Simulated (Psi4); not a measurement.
# Br2 (bromine): DLPNO-MP2/aug-cc-pVDZ (density fitting with def2-universal-jkfit, density fitting for correlation, pno convergence loose, sweep point 1)

What is the energy change on altering one bond length of Br2 (bromine) at DLPNO-MP2/aug-cc-pVDZ (density fitting with def2-universal-jkfit, density fitting for correlation, pno convergence loose, sweep point 1)? Input form: a Python script.

The calculation is run with Psi4 1.11.

### Step 1. Starting point

Br2 has 2 atoms, charge 0, and is taken as a singlet. As SMILES, `BrBr`. The shape is that of a PBE0-D4/def2-TZVP optimisation.

Bond lengths: Br1–Br2 2.281 Å.

### Step 2. A single-point energy at DLPNO-MP2/aug-cc-pVDZ (density fitting with def2-universal-jkfit, density fitting for correlation, pno convergence loose, sweep point 1)

Input file job.py:

```python
import psi4

psi4.set_memory('1600 MB')
psi4.set_num_threads(1)
psi4.core.set_output_file('output.dat', False)

mol = psi4.geometry("""
0 1
Br     1.83866572    -0.61489798     0.94206627
Br    -1.83866572     0.61489798    -0.94206627
units au
symmetry c1
""")

options = {'basis': 'aug-cc-pVDZ', 'reference': 'rhf', 'puream': True, 'scf_type': 'df', 'num_frozen_docc': 18, 'pno_convergence': 'loose', 'df_basis_scf': 'def2-universal-jkfit'}
psi4.set_options(options)

energy_value, wavefunction = psi4.energy('dlpno-mp2', return_wfn=True)
print(f'dlpno-mp2 energy: {energy_value:.10f} Eh')
```

Launch:

```
python job.py
```

output.dat:

```text
[...]
  Running in c1 symmetry.
[...]
  Nuclear repulsion =  284.153757506776344
[...]
  Multiplicity = 1
[...]
  Nalpha       = 35
  Nbeta        = 35
[...]
    Number of basis functions: 72
[...]
   @DF-RHF iter   1: -5144.64554737482558   -3.34037e+00   8.84754e-03 DIIS/ADIIS
[...]
    Orbital Energies [Eh]
    ---------------------
    Doubly Occupied:
       1A   -490.119818     2A   -490.119818     3A    -65.255457
       4A    -65.255451     5A    -58.612799     6A    -58.612799
       7A    -58.610514     8A    -58.610514     9A    -58.610514
      10A    -58.610514    11A     -9.905683    12A     -9.905662
      13A     -7.521008    14A     -7.520858    15A     -7.508146
      16A     -7.508146    17A     -7.508128    18A     -7.508128
      19A     -3.259527    20A     -3.257386    21A     -3.253300
      22A     -3.253300    23A     -3.252586    24A     -3.252586
      25A     -3.238041    26A     -3.238041    27A     -3.237996
      28A     -3.237996    29A     -1.111489    30A     -0.954163
      31A     -0.539824    32A     -0.508191    33A     -0.508191
      34A     -0.408347    35A     -0.408347
[...]
  @DF-RHF Final Energy: -5144.76071224758562
   => Energetics <=
    Nuclear Repulsion Energy =            284.1537575067763441
    One-Electron Energy =               -7729.3824091808064622
    Two-Electron Energy =                2300.4679394264453549
    Total Energy =                      -5144.7607122475856158
[...]
 Multipole Moments:
 ------------------------------------------------------------------------------------
     Multipole            Electronic (a.u.)      Nuclear  (a.u.)        Total (a.u.)
 ------------------------------------------------------------------------------------
 L = 1.  Multiply by 2.5417464519 to convert [e a0] to [Debye]
 Dipole X            :         -0.0000000            0.0000000           -0.0000000
 Dipole Y            :          0.0000000            0.0000000            0.0000000
 Dipole Z            :         -0.0000000            0.0000000           -0.0000000
 Magnitude           :                                                    0.0000000
[...]
  @LMP2 iter   6:  -0.276064772025 -3.312e-08  4.473e-07
[...]
```

Standard output:

```text
dlpno-mp2 energy: -5145.0367804492 Eh
```

Wall time 8.1 s (1 thread of Intel Xeon at 2.70GHz, shared host); peak memory 0.29 GiB.

### Step 3. The distorted shape

Input file br2.py:

```python
import psi4

psi4.set_memory(1600000000)
psi4.set_num_threads(1)
psi4.set_output_file('br2.out', False)

mol = psi4.geometry("""
Br     4.78060647    -1.59875932     2.44941009
Br    -1.83866572     0.61489798    -0.94206627
units bohr
symmetry c1
""")

psi4.set_options({
    'puream': True,
    'scf_type': 'df',
    'num_frozen_docc': 18,
    'pno_convergence': 'loose',
    'df_basis_scf': 'def2-universal-jkfit',
})

result, w = psi4.energy('dlpno-mp2/aug-cc-pVDZ', return_wfn=True)
print('E =', round(result, 9))
for k, v in sorted(psi4.core.scalar_variables().items()):
    print(f'{k:45s} {v:18.10f}')
```

Launch:

```
python br2.py
```

br2.out:

```text
[...]
  Running in c1 symmetry.
[...]
  Nuclear repulsion =  157.861408204237733
[...]
  Multiplicity = 1
[...]
  Nalpha       = 35
  Nbeta        = 35
[...]
    Number of basis functions: 72
[...]
   @DF-RHF iter   1: -5144.46881136248248   -3.68552e+00   8.92775e-03 DIIS/ADIIS
[...]
    Orbital Energies [Eh]
    ---------------------
    Doubly Occupied:
       1A   -490.138991     2A   -490.138991     3A    -65.272639
       4A    -65.272638     5A    -58.630352     6A    -58.630352
       7A    -58.627690     8A    -58.627690     9A    -58.627690
      10A    -58.627690    11A     -9.919560    12A     -9.919560
      13A     -7.534807    14A     -7.534806    15A     -7.521340
      16A     -7.521340    17A     -7.521339    18A     -7.521339
      19A     -3.272558    20A     -3.272514    21A     -3.267071
      22A     -3.267071    23A     -3.267054    24A     -3.267054
      25A     -3.250730    26A     -3.250730    27A     -3.250729
      28A     -3.250729    29A     -1.014133    30A     -1.006590
      31A     -0.460215    32A     -0.460215    33A     -0.456077
      34A     -0.456077    35A     -0.374147
[...]
  @DF-RHF Final Energy: -5144.60177971017856
   => Energetics <=
    Nuclear Repulsion Energy =            157.8614082042377333
    One-Electron Energy =               -7476.0613630068819475
    Two-Electron Energy =                2173.5981750924656808
    Total Energy =                      -5144.6017797101785618
[...]
 Multipole Moments:
 ------------------------------------------------------------------------------------
     Multipole            Electronic (a.u.)      Nuclear  (a.u.)        Total (a.u.)
 ------------------------------------------------------------------------------------
 L = 1.  Multiply by 2.5417464519 to convert [e a0] to [Debye]
 Dipole X            :          0.0000003            0.0000000            0.0000003
 Dipole Y            :         -0.0000000            0.0000000           -0.0000000
 Dipole Z            :          0.0000000            0.0000000            0.0000000
 Magnitude           :                                                    0.0000003
[...]
  @LMP2 iter   8:  -0.337175999079 -1.882e-08  7.328e-07
[...]
```

The script printed:

```text
E = -5144.938957561
CURRENT CORRELATION ENERGY                         -0.3371778507
CURRENT ENERGY                                  -5144.9389575608
CURRENT REFERENCE ENERGY                        -5144.6017797102
CUSTOM SCS-MP2 CORRELATION ENERGY                  -0.3365817386
CUSTOM SCS-MP2 TOTAL ENERGY                     -5144.9383614488
DD SOLVATION ENERGY                                 0.0000000000
HF KINETIC ENERGY                                5142.5168617784
HF POTENTIAL ENERGY                            -10287.1186414885
HF TOTAL ENERGY                                 -5144.6017797102
HF VIRIAL RATIO                                     2.0004054275
MP2 CORRELATION ENERGY                             -0.3371778507
MP2 DOUBLES ENERGY                                 -0.3371778507
MP2 OPPOSITE-SPIN CORRELATION ENERGY               -0.2586796101
MP2 SAME-SPIN CORRELATION ENERGY                   -0.0784986195
MP2 SINGLES ENERGY                                  0.0000000000
MP2 TOTAL ENERGY                                -5144.9389575608
NUCLEAR REPULSION ENERGY                          157.8614082042
ONE-ELECTRON ENERGY                             -7476.0613630069
PCM POLARIZATION ENERGY                             0.0000000000
PE ENERGY                                           0.0000000000
SCF ITERATION ENERGY                            -5144.6017797102
SCF ITERATIONS                                      9.0000000000
SCF TOTAL ENERGY                                -5144.6017797102
SCS-MP2 CORRELATION ENERGY                         -0.3365817386
SCS-MP2 TOTAL ENERGY                            -5144.9383614488
TWO-ELECTRON ENERGY                              2173.5981750925
```

Wall time 9 s (1 thread of Intel Xeon at 2.70GHz, shared host); peak memory 0.29 GiB.

### Step 4. Results

Level: DLPNO-MP2/aug-cc-pVDZ (density fitting with def2-universal-jkfit, density fitting for correlation, pno convergence loose, sweep point 1), 18 core orbitals frozen.

| quantity | value |
| --- | --- |
| first shape: total energy | -5145.03678 Eh |
| first shape: HOMO energy (Hartree–Fock orbitals) | -11.11 eV |
| first shape: LUMO energy (Hartree–Fock orbitals) | -0.25 eV |
| first shape: HOMO–LUMO gap (Hartree–Fock orbitals) | 10.86 eV |
| first shape: correlation energy (18 core orbitals frozen) | -276.1 mEh |
| distorted shape: total energy | -5144.93896 Eh |
| distorted shape: HOMO energy (Hartree–Fock orbitals) | -10.18 eV |
| distorted shape: LUMO energy (Hartree–Fock orbitals) | -5.54 eV |
| distorted shape: HOMO–LUMO gap (Hartree–Fock orbitals) | 4.64 eV |
| distorted shape: correlation energy (18 core orbitals frozen) | -337.2 mEh |
| energy change with the Br1–Br2 bond stretched from 2.281 to 4.106 Å | 2.662 eV |

What this shows: One bond (distorted shape) is far stretched, which a spin-restricted single reference describes badly; perturbation theory on it can break down and give far too much correlation. With the Br1–Br2 bond stretched from 2.281 to 4.106 Å the energy rises by 2.66 eV (61 kcal/mol). The first shape isn't relaxed at this level, so the change isn't measured from a minimum. A restricted reference can't describe the breaking bond well at this length.
